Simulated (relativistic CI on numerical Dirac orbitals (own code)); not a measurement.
# Ions with 76 electrons, Ds³⁴⁺ to Mc³⁹⁺: levels along an isoelectronic sequence

Aim: follow the lowest levels of 76-electron ions as the nuclear charge grows, with one list of configurations.

Method: Dirac-Coulomb-Breit CI, KLI orbitals optimised for each configuration, model QED (radiative potential, 1s self-energy scaled to tabulated hydrogen-like ionisation energies). Code: relativistic CI on numerical Dirac orbitals (own code) version 4.

**1. The system**

```
electrons      : 76
ions           : Ds³⁴⁺, Rg³⁵⁺, Cn³⁶⁺, Fl³⁸⁺, Mc³⁹⁺
configurations : [Xe] 4f14 5d8; [Xe] 4f14 5d7 6s; [Xe] 4f14 5d7 5f; [Kr] 4d10 4f14 5s2 5p5 5d9; [Xe] 4f14 5d7 6p; [Xe] 4f14 5d6 6s2; [Kr] 4d10 4f14 5s 5p6 5d9
```

**2. Ds³⁴⁺ (Z = 110)**

Input settings:

```ini
atom Ds  Z=110  charge=34  electrons=76
nucleus A=282  rms_radius_fm=6.0522
hamiltonian dirac-coulomb  breit=on  qed=on  c_scale=1
orbitals kli  potential=per-configuration
slater_scale 1
correlation none
mixing on
configurations
  [Xe] 4f14 5d8
  [Xe] 4f14 5d7 6s
  [Xe] 4f14 5d7 5f
  [Kr] 4d10 4f14 5s2 5p5 5d9
  [Xe] 4f14 5d7 6p
  [Xe] 4f14 5d6 6s2
  [Kr] 4d10 4f14 5s 5p6 5d9
end
```

Run with:

```sh
> python run_levels.py task.json out
```

The settings of every run stand in task.json; they run in order.

Results of the run (chosen fields of its result record, rounded):

```text
{
  "status": "converged",
  "levels [i, E_cm, J2, conf, term, w_term, jj, w_jj, g, tau_s]": [
    [0, 0, 8, "5s2 5p6 5d8", "3F", 0.8488, "5d5/2^4", 0.9958, 1.209, "-"],
    [1, 22122.006, 4, "5s2 5p6 5d8", "1D", 0.4858, "5d5/2^4", 0.9991, 1.183, 64.98],
    [2, 76112.724, 0, "5s2 5p6 5d8", "1S", 0.5188, "5d5/2^4", 0.9932, "-", 0.1745],
    [3, 262381.02, 6, "5s2 5p6 5d8", "3F", 0.9999, "5d3/2^3 5d5/2^5", 0.9999, 1.08, 2.355e-06],
    [4, 287121.07, 4, "5s2 5p6 5d8", "3P", 0.5083, "5d3/2^3 5d5/2^5", 0.9965, 1.153, 4.048e-06],
    [5, 297992.49, 2, "5s2 5p6 5d8", "3P", 0.9998, "5d3/2^3 5d5/2^5", 0.9998, 1.498, 3.389e-06],
    [6, 302540.58, 8, "5s2 5p6 5d8", "1G", 0.8488, "5d3/2^3 5d5/2^5", 0.9958, 1.034, 8.328e-06],
    [7, 544715.77, 4, "5s2 5p6 5d8", "3F", 0.622, "5d3/2^2 5d5/2^6", 0.9969, 0.8188, 1.516e-06],
    [8, 609114.59, 0, "5s2 5p6 5d8", "3P", 0.5187, "5d3/2^2 5d5/2^6", 0.9932, "-", 1.183e-06],
    [9, 1533181, 6, "5s2 5p6 5d7 5f", "3D*", 0.2175, "5d5/2^3 5f5/2", 0.7136, 1.276, 6.735e-11],
    [10, 1533431.7, 8, "5s2 5p6 5d7 5f", "3G*", 0.2506, "5d5/2^3 5f5/2", 0.9152, 1.145, 1.036e-09],
    [11, 1540093.6, 4, "5s2 5p5 5d9", "1D*", 0.209, "5d5/2^3 5f5/2", 0.5402, 1.215, 5.12e-11],
    [12, 1542976.4, 10, "5s2 5p6 5d7 5f", "5G*", 0.2956, "5d5/2^3 5f5/2", 0.9119, 1.173, 6.492e-09],
    [13, 1552577.5, 4, "5s2 5p6 5d7 5f", "3P*", 0.1896, "5d5/2^3 5f5/2", 0.8962, 1.369, 3.191e-10],
    [14, 1557693, 8, "5s2 5p5 5d9", "3F*", 0.7855, "5p3/2^3 5d5/2^5", 0.7855, 1.225, 2.983e-11],
    [15, 1559630.5, 12, "5s2 5p6 5d7 5f", "3H*", 0.2338, "5d5/2^3 5f5/2", 0.9186, 1.141, 0.0001947],
    [16, 1564719.3, 14, "5s2 5p6 5d7 5f", "3I*", 0.3199, "5d5/2^3 5f5/2", 0.9701, 1.095, 0.02436],
    [17, 1565021.8, 2, "5s2 5p6 5d7 5f", "3D*", 0.5338, "5d5/2^3 5f5/2", 0.9001, 0.7775, 5.289e-10],
    [18, 1571794.2, 4, "5s2 5p6 5d7 5f", "3F*", 0.2658, "5d5/2^3 5f5/2", 0.4889, 1.063, 2.796e-11],
    [19, 1576716.3, 8, "5s2 5p6 5d7 5f", "3G*", 0.3069, "5d5/2^3 5f5/2", 0.9324, 1.054, 1.537e-09],
    "... 20 more rows left out ..."
  ],
  "lines, the strongest and those to the lowest levels [upper, lower, type, S_au, A_per_s, branching]": [
    [3, 0, "M1", 5.666, 3.944e+05, 0.9288],
    [3, 1, "M1", 0.5559, 2.971e+04, 0.06996],
    [4, 1, "M1", 2.429, 2.438e+05, 0.987],
    [5, 1, "M1", 1.062, 2.004e+05, 0.6792],
    [5, 2, "M1", 0.9513, 9.343e+04, 0.3166],
    [6, 0, "M1", 1.425, 1.182e+05, 0.9846],
    [15, 0, "M2", 6.257e-05, 4974, 0.9684],
    [23, 0, "M2", 0.0008679, 8.126e+04, 0.9641],
    [30, 0, "E3", 0.09657, 616.5, 0.1307],
    [35, 0, "M2", 4.356e-05, 5003, 0.5795]
  ],
  "n_levels_all": 413,
  "total_energy [Ha]": -44399.805509,
  "configurations [conf, odd, states, E_av_cm, breit_Ha, qed_Ha, corr_Ha]": [
    ["5s2 5p6 5d8", 0, 45, 231606, 73.92, 53.2, "-"],
    ["5s2 5p6 5d7 6s", 0, 240, 2.23503e+06, 73.93, 53.23, "-"],
    ["5s2 5p6 5d7 5f", 1, 1680, 1.97934e+06, 73.89, 53.2, "-"],
    ["5s2 5p5 5d9", 1, 60, 2.34297e+06, 73.87, 53.19, "-"],
    ["5s2 5p6 5d7 6p", 1, 720, 3.10856e+06, 73.93, 53.21, "-"],
    ["5s2 5p6 5d6 6s2", 0, 210, 4.27231e+06, 73.93, 53.26, "-"],
    ["5s 5p6 5d9", 0, 20, 4.38276e+06, 73.87, 53.13, "-"]
  ]
}
```

Run time: 0.47 s. Hardware: 1 thread of Intel Xeon 6975P-C (Granite Rapids), shared host.

**3. Rg³⁵⁺ (Z = 111)**

Settings: those of step 2 with these lines changed.

```diff
@@ -1,2 +1,2 @@
-atom Ds  Z=110  charge=34  electrons=76
+atom Rg  Z=111  charge=35  electrons=76
 nucleus A=282  rms_radius_fm=6.0522
```

Result record:

```text
{
  "status": "converged",
  "levels [i, E_cm, J2, conf, term, w_term, jj, w_jj, g, tau_s]": [
    [0, 0, 8, "5s2 5p6 5d8", "3F", 0.8471, "5d5/2^4", 0.9961, 1.208, "-"],
    [1, 22475.199, 4, "5s2 5p6 5d8", "1D", 0.4855, "5d5/2^4", 0.9992, 1.184, 64.18],
    [2, 77525.079, 0, "5s2 5p6 5d8", "1S", 0.5222, "5d5/2^4", 0.9938, "-", 0.1698],
    [3, 278683.24, 6, "5s2 5p6 5d8", "3F", 0.9999, "5d3/2^3 5d5/2^5", 0.9999, 1.079, 1.969e-06],
    [4, 303871.36, 4, "5s2 5p6 5d8", "3P", 0.5081, "5d3/2^3 5d5/2^5", 0.9968, 1.153, 3.385e-06],
    [5, 314909.77, 2, "5s2 5p6 5d8", "3P", 0.9998, "5d3/2^3 5d5/2^5", 0.9998, 1.497, 2.823e-06],
    [6, 319468.18, 8, "5s2 5p6 5d8", "1G", 0.8471, "5d3/2^3 5d5/2^5", 0.9961, 1.034, 7.008e-06],
    [7, 577682.63, 4, "5s2 5p6 5d8", "3F", 0.6241, "5d3/2^2 5d5/2^6", 0.9971, 0.8176, 1.271e-06],
    [8, 643080.02, 0, "5s2 5p6 5d8", "3P", 0.5221, "5d3/2^2 5d5/2^6", 0.9937, "-", 1.002e-06],
    [9, 1569960.5, 8, "5s2 5p6 5d7 5f", "3G*", 0.2633, "5d5/2^3 5f5/2", 0.9472, 1.139, 1.192e-09],
    [10, 1571524.5, 6, "5s2 5p6 5d7 5f", "3D*", 0.2124, "5d5/2^3 5f5/2", 0.761, 1.272, 9.343e-11],
    [11, 1579510, 10, "5s2 5p6 5d7 5f", "5G*", 0.2908, "5d5/2^3 5f5/2", 0.9165, 1.171, 1.099e-08],
    [12, 1579714.1, 4, "5s2 5p5 5d9", "1D*", 0.1473, "5d5/2^3 5f5/2", 0.6816, 1.272, 8.525e-11],
    [13, 1589659.8, 4, "5s2 5p6 5d7 5f", "3F*", 0.1954, "5d5/2^3 5f5/2", 0.8883, 1.27, 3.125e-10],
    "... 26 more rows left out ..."
  ],
  "n_levels_all": 413,
  "total_energy [Ha]": -45489.719305,
  "configurations [conf, odd, states, E_av_cm, breit_Ha, qed_Ha, corr_Ha]": [
    ["5s2 5p6 5d8", 0, 45, 245009, 76.64, 55.06, "-"],
    ["5s2 5p6 5d7 6s", 0, 240, 2.32192e+06, 76.64, 55.09, "-"],
    ["5s2 5p6 5d7 5f", 1, 1680, 2.03928e+06, 76.61, 55.06, "-"],
    ["5s2 5p5 5d9", 1, 60, 2.43504e+06, 76.58, 55.04, "-"],
    ["5s2 5p6 5d7 6p", 1, 720, 3.24213e+06, 76.64, 55.07, "-"],
    ["5s2 5p6 5d6 6s2", 0, 210, 4.43294e+06, 76.65, 55.12, "-"],
    ["5s 5p6 5d9", 0, 20, 4.57189e+06, 76.58, 54.98, "-"]
  ]
}
```

Wall time 0.46 s (1 thread of Intel Xeon 6975P-C (Granite Rapids), shared host).

**4. Cn³⁶⁺ (Z = 112)**

Settings: those of step 3 with these lines changed.

```diff
@@ -1,3 +1,3 @@
-atom Rg  Z=111  charge=35  electrons=76
-nucleus A=282  rms_radius_fm=6.0522
+atom Cn  Z=112  charge=36  electrons=76
+nucleus A=285  rms_radius_fm=6.0716
 hamiltonian dirac-coulomb  breit=on  qed=on  c_scale=1
```

Result record:

```text
{
  "status": "converged",
  "levels [i, E_cm, J2, conf, term, w_term, jj, w_jj, g, tau_s]": [
    [0, 0, 8, "5s2 5p6 5d8", "3F", 0.8455, "5d5/2^4", 0.9964, 1.208, "-"],
    [1, 22827.911, 4, "5s2 5p6 5d8", "1D", 0.4852, "5d5/2^4", 0.9992, 1.184, 63.4],
    [2, 78931.352, 0, "5s2 5p6 5d8", "1S", 0.5255, "5d5/2^4", 0.9943, "-", 0.1654],
    [3, 295684.05, 6, "5s2 5p6 5d8", "3F", 0.9999, "5d3/2^3 5d5/2^5", 0.9999, 1.079, 1.652e-06],
    [4, 321318.37, 4, "5s2 5p6 5d8", "3P", 0.5079, "5d3/2^3 5d5/2^5", 0.997, 1.153, 2.839e-06],
    [5, 332524.44, 2, "5s2 5p6 5d8", "3P", 0.9998, "5d3/2^3 5d5/2^5", 0.9998, 1.497, 2.36e-06],
    [6, 337092.66, 8, "5s2 5p6 5d8", "1G", 0.8454, "5d3/2^3 5d5/2^5", 0.9964, 1.035, 5.914e-06],
    [7, 612046.19, 4, "5s2 5p6 5d8", "3F", 0.6262, "5d3/2^2 5d5/2^6", 0.9974, 0.8165, 1.07e-06],
    [8, 678443.35, 0, "5s2 5p6 5d8", "3P", 0.5254, "5d3/2^2 5d5/2^6", 0.9942, "-", 8.504e-07],
    [9, 1606228.7, 8, "5s2 5p6 5d7 5f", "3G*", 0.2704, "5d5/2^3 5f5/2", 0.9632, 1.135, 9.743e-10],
    [10, 1609576.6, 6, "5s2 5p6 5d7 5f", "3D*", 0.2074, "5d5/2^3 5f5/2", 0.8019, 1.268, 1.356e-10],
    [11, 1615954.7, 10, "5s2 5p6 5d7 5f", "5G*", 0.2863, "5d5/2^3 5f5/2", 0.9207, 1.169, 2.266e-08],
    [12, 1618303, 4, "5s2 5p6 5d7 5f", "3P*", 0.1603, "5d5/2^3 5f5/2", 0.8006, 1.349, 1.701e-10],
    [13, 1626807.5, 4, "5s2 5p6 5d7 5f", "3F*", 0.2634, "5d5/2^3 5f5/2", 0.8896, 1.157, 3.667e-10],
    "... 26 more rows left out ..."
  ],
  "n_levels_all": 413,
  "total_energy [Ha]": -46600.649986,
  "configurations [conf, odd, states, E_av_cm, breit_Ha, qed_Ha, corr_Ha]": [
    ["5s2 5p6 5d8", 0, 45, 258971, 79.44, 56.93, "-"],
    ["5s2 5p6 5d7 6s", 0, 240, 2.40878e+06, 79.45, 56.96, "-"],
    ["5s2 5p6 5d7 5f", 1, 1680, 2.10009e+06, 79.41, 56.93, "-"],
    ["5s2 5p5 5d9", 1, 60, 2.53042e+06, 79.38, 56.91, "-"],
    ["5s2 5p6 5d7 6p", 1, 720, 3.37772e+06, 79.45, 56.94, "-"],
    ["5s2 5p6 5d6 6s2", 0, 210, 4.59294e+06, 79.45, 57, "-"],
    ["5s 5p6 5d9", 0, 20, 4.76851e+06, 79.38, 56.85, "-"]
  ]
}
```

Run time: 0.47 s. Hardware: 1 thread of Intel Xeon 6975P-C (Granite Rapids), shared host.

**5. Fl³⁸⁺ (Z = 114)**

Settings: those of step 4 with these lines changed.

```diff
@@ -1,3 +1,3 @@
-atom Cn  Z=112  charge=36  electrons=76
-nucleus A=285  rms_radius_fm=6.0716
+atom Fl  Z=114  charge=38  electrons=76
+nucleus A=290  rms_radius_fm=6.1036
 hamiltonian dirac-coulomb  breit=on  qed=on  c_scale=1
```

Result record:

```text
{
  "status": "converged",
  "levels [i, E_cm, J2, conf, term, w_term, jj, w_jj, g, tau_s]": [
    [0, 0, 8, "5s2 5p6 5d8", "3F", 0.8424, "5d5/2^4", 0.9969, 1.207, "-"],
    [1, 23531.9, 4, "5s2 5p6 5d8", "1D", 0.4848, "5d5/2^4", 0.9993, 1.185, 61.92],
    [2, 81726.971, 0, "5s2 5p6 5d8", "1S", 0.5314, "5d5/2^4", 0.9951, "-", 0.1573],
    [3, 331853.94, 6, "5s2 5p6 5d8", "3F", 0.9999, "5d3/2^3 5d5/2^5", 0.9999, 1.079, 1.172e-06],
    [4, 358375.09, 4, "5s2 5p6 5d8", "3P", 0.5076, "5d3/2^3 5d5/2^5", 0.9975, 1.154, 2.015e-06],
    [5, 369918.43, 2, "5s2 5p6 5d8", "3P", 0.9998, "5d3/2^3 5d5/2^5", 0.9998, 1.497, 1.665e-06],
    [6, 374504.92, 8, "5s2 5p6 5d8", "1G", 0.8423, "5d3/2^3 5d5/2^5", 0.9968, 1.035, 4.244e-06],
    [7, 685108.39, 4, "5s2 5p6 5d8", "3F", 0.6299, "5d3/2^2 5d5/2^6", 0.9977, 0.8144, 7.636e-07],
    [8, 753508.54, 0, "5s2 5p6 5d8", "3P", 0.5313, "5d3/2^2 5d5/2^6", 0.9951, "-", 6.172e-07],
    [9, 1678273.9, 8, "5s2 5p6 5d7 5f", "3G*", 0.2777, "5d5/2^3 5f5/2", 0.9776, 1.131, 5.997e-10],
    [10, 1684848.6, 6, "5s2 5p6 5d7 5f", "3D*", 0.1987, "5d5/2^3 5f5/2", 0.8638, 1.26, 2.98e-10],
    [11, 1688591.8, 10, "5s2 5p6 5d7 5f", "5G*", 0.2778, "5d5/2^3 5f5/2", 0.9285, 1.165, 1.039e-07],
    [12, 1693035.6, 4, "5s2 5p6 5d7 5f", "3P*", 0.2194, "5d5/2^3 5f5/2", 0.9218, 1.471, 8.015e-10],
    [13, 1700924.9, 4, "5s2 5p6 5d7 5f", "3F*", 0.3708, "5d5/2^3 5f5/2", 0.9196, 0.9955, 7.295e-10],
    "... 26 more rows left out ..."
  ],
  "n_levels_all": 413,
  "total_energy [Ha]": -48889.85701,
  "configurations [conf, odd, states, E_av_cm, breit_Ha, qed_Ha, corr_Ha]": [
    ["5s2 5p6 5d8", 0, 45, 288630, 85.35, 60.73, "-"],
    ["5s2 5p6 5d7 6s", 0, 240, 2.58149e+06, 85.36, 60.76, "-"],
    ["5s2 5p6 5d7 5f", 1, 1680, 2.22445e+06, 85.32, 60.73, "-"],
    ["5s2 5p5 5d9", 1, 60, 2.73178e+06, 85.29, 60.71, "-"],
    ["5s2 5p6 5d7 6p", 1, 720, 3.65469e+06, 85.36, 60.74, "-"],
    ["5s2 5p6 5d6 6s2", 0, 210, 4.90916e+06, 85.37, 60.8, "-"],
    ["5s 5p6 5d9", 0, 20, 5.18643e+06, 85.28, 60.64, "-"]
  ]
}
```

It took 0.46 s on 1 thread of Intel Xeon 6975P-C (Granite Rapids), shared host.

**6. Mc³⁹⁺ (Z = 115)**

Settings: those of step 5 with these lines changed.

```diff
@@ -1,2 +1,2 @@
-atom Fl  Z=114  charge=38  electrons=76
+atom Mc  Z=115  charge=39  electrons=76
 nucleus A=290  rms_radius_fm=6.1036
```

Result record:

```text
{
  "status": "converged",
  "levels [i, E_cm, J2, conf, term, w_term, jj, w_jj, g, tau_s]": [
    [0, 0, 8, "5s2 5p6 5d8", "3F", 0.841, "5d5/2^4", 0.9971, 1.206, "-"],
    [1, 23883.154, 4, "5s2 5p6 5d8", "1D", 0.4846, "5d5/2^4", 0.9994, 1.185, 61.2],
    [2, 83116.934, 0, "5s2 5p6 5d8", "1S", 0.5341, "5d5/2^4", 0.9955, "-", 0.1536],
    [3, 351059.87, 6, "5s2 5p6 5d8", "3F", 0.9999, "5d3/2^3 5d5/2^5", 0.9999, 1.079, 9.921e-07],
    [4, 378021.7, 4, "5s2 5p6 5d8", "3P", 0.5074, "5d3/2^3 5d5/2^5", 0.9977, 1.154, 1.705e-06],
    [5, 389734.59, 2, "5s2 5p6 5d8", "3P", 0.9998, "5d3/2^3 5d5/2^5", 0.9998, 1.497, 1.404e-06],
    [6, 394329.6, 8, "5s2 5p6 5d8", "1G", 0.8409, "5d3/2^3 5d5/2^5", 0.9971, 1.035, 3.609e-06],
    [7, 723880.7, 4, "5s2 5p6 5d8", "3F", 0.6316, "5d3/2^2 5d5/2^6", 0.9979, 0.8134, 6.477e-07],
    [8, 793284.08, 0, "5s2 5p6 5d8", "3P", 0.534, "5d3/2^2 5d5/2^6", 0.9954, "-", 5.276e-07],
    [9, 1714117, 8, "5s2 5p6 5d7 5f", "3G*", 0.2798, "5d5/2^3 5f5/2", 0.9812, 1.129, 4.926e-10],
    [10, 1722111, 6, "5s2 5p6 5d7 5f", "3D*", 0.1952, "5d5/2^3 5f5/2", 0.8862, 1.256, 3.926e-10],
    [11, 1724791.5, 10, "5s2 5p6 5d7 5f", "5G*", 0.2739, "5d5/2^3 5f5/2", 0.932, 1.163, 3.703e-08],
    [12, 1729679.4, 4, "5s2 5p6 5d7 5f", "3P*", 0.2346, "5d5/2^3 5f5/2", 0.9451, 1.501, 1.318e-09],
    [13, 1737742.2, 4, "5s2 5p6 5d7 5f", "3F*", 0.4004, "5d5/2^3 5f5/2", 0.9356, 0.9559, 8.118e-10],
    "... 26 more rows left out ..."
  ],
  "n_levels_all": 413,
  "total_energy [Ha]": -50070.107791,
  "configurations [conf, odd, states, E_av_cm, breit_Ha, qed_Ha, corr_Ha]": [
    ["5s2 5p6 5d8", 0, 45, 304356, 88.47, 62.64, "-"],
    ["5s2 5p6 5d7 6s", 0, 240, 2.66688e+06, 88.48, 62.68, "-"],
    ["5s2 5p6 5d7 5f", 1, 1680, 2.28805e+06, 88.43, 62.64, "-"],
    ["5s2 5p5 5d9", 1, 60, 2.83815e+06, 88.4, 62.62, "-"],
    ["5s2 5p6 5d7 6p", 1, 720, 3.79593e+06, 88.47, 62.66, "-"],
    ["5s2 5p6 5d6 6s2", 0, 210, 5.06442e+06, 88.48, 62.72, "-"],
    ["5s 5p6 5d9", 0, 20, 5.40875e+06, 88.39, 62.56, "-"]
  ]
}
```

It took 0.46 s on 1 thread of Intel Xeon 6975P-C (Granite Rapids), shared host.

**7. The sequence in one table**

```tsv
ion	lowest level	LS (%)	jj (%)	excitation 1 (cm⁻¹)	excitation 2 (cm⁻¹)	excitation 3 (cm⁻¹)
Ds³⁴⁺	5d8 3F4	85	100	22122	76113	262381
Rg³⁵⁺	5d8 3F4	85	100	22475	77525	278683
Cn³⁶⁺	5d8 3F4	85	100	22828	78931	295684
Fl³⁸⁺	5d8 3F4	84	100	23532	81727	331854
Mc³⁹⁺	5d8 3F4	84	100	23883	83117	351060
```

Levels followed by label (cm⁻¹):

```tsv
Z	5d8 3F4	5d8 3F3	5d8 3P1	5d8 1G4	5d8 [5d3/2^2 5d5/2^6] J=2
110	0.0	262381	297992	302541	544716
111	0.0	278683	314910	319468	577683
112	0.0	295684	332524	337093	612046
114	0.0	331854	369918	374505	685108
115	0.0	351060	389735	394330	723881
```

**8. Results**

| quantity | value |
| --- | --- |
| lowest level, first ion | 5d8 3F4 |
| lowest level, last ion | 5d8 3F4 |
| changes of the lowest level | none |
| interval 3F3 to 3F4 | 262400 to 351100 cm⁻¹ |
| mean jj purity of the low levels | 100 % |

**Reading.** The lowest level stays 5d8 3F4 throughout. Over these ions the splitting within 5d8 3F follows Z^6.5, steeper than the fourth power of a bare nucleus, since the screened charge grows faster than Z and higher orders in (Zα)² add to it. Only the listed configurations are in the model, so lower levels can be missing.
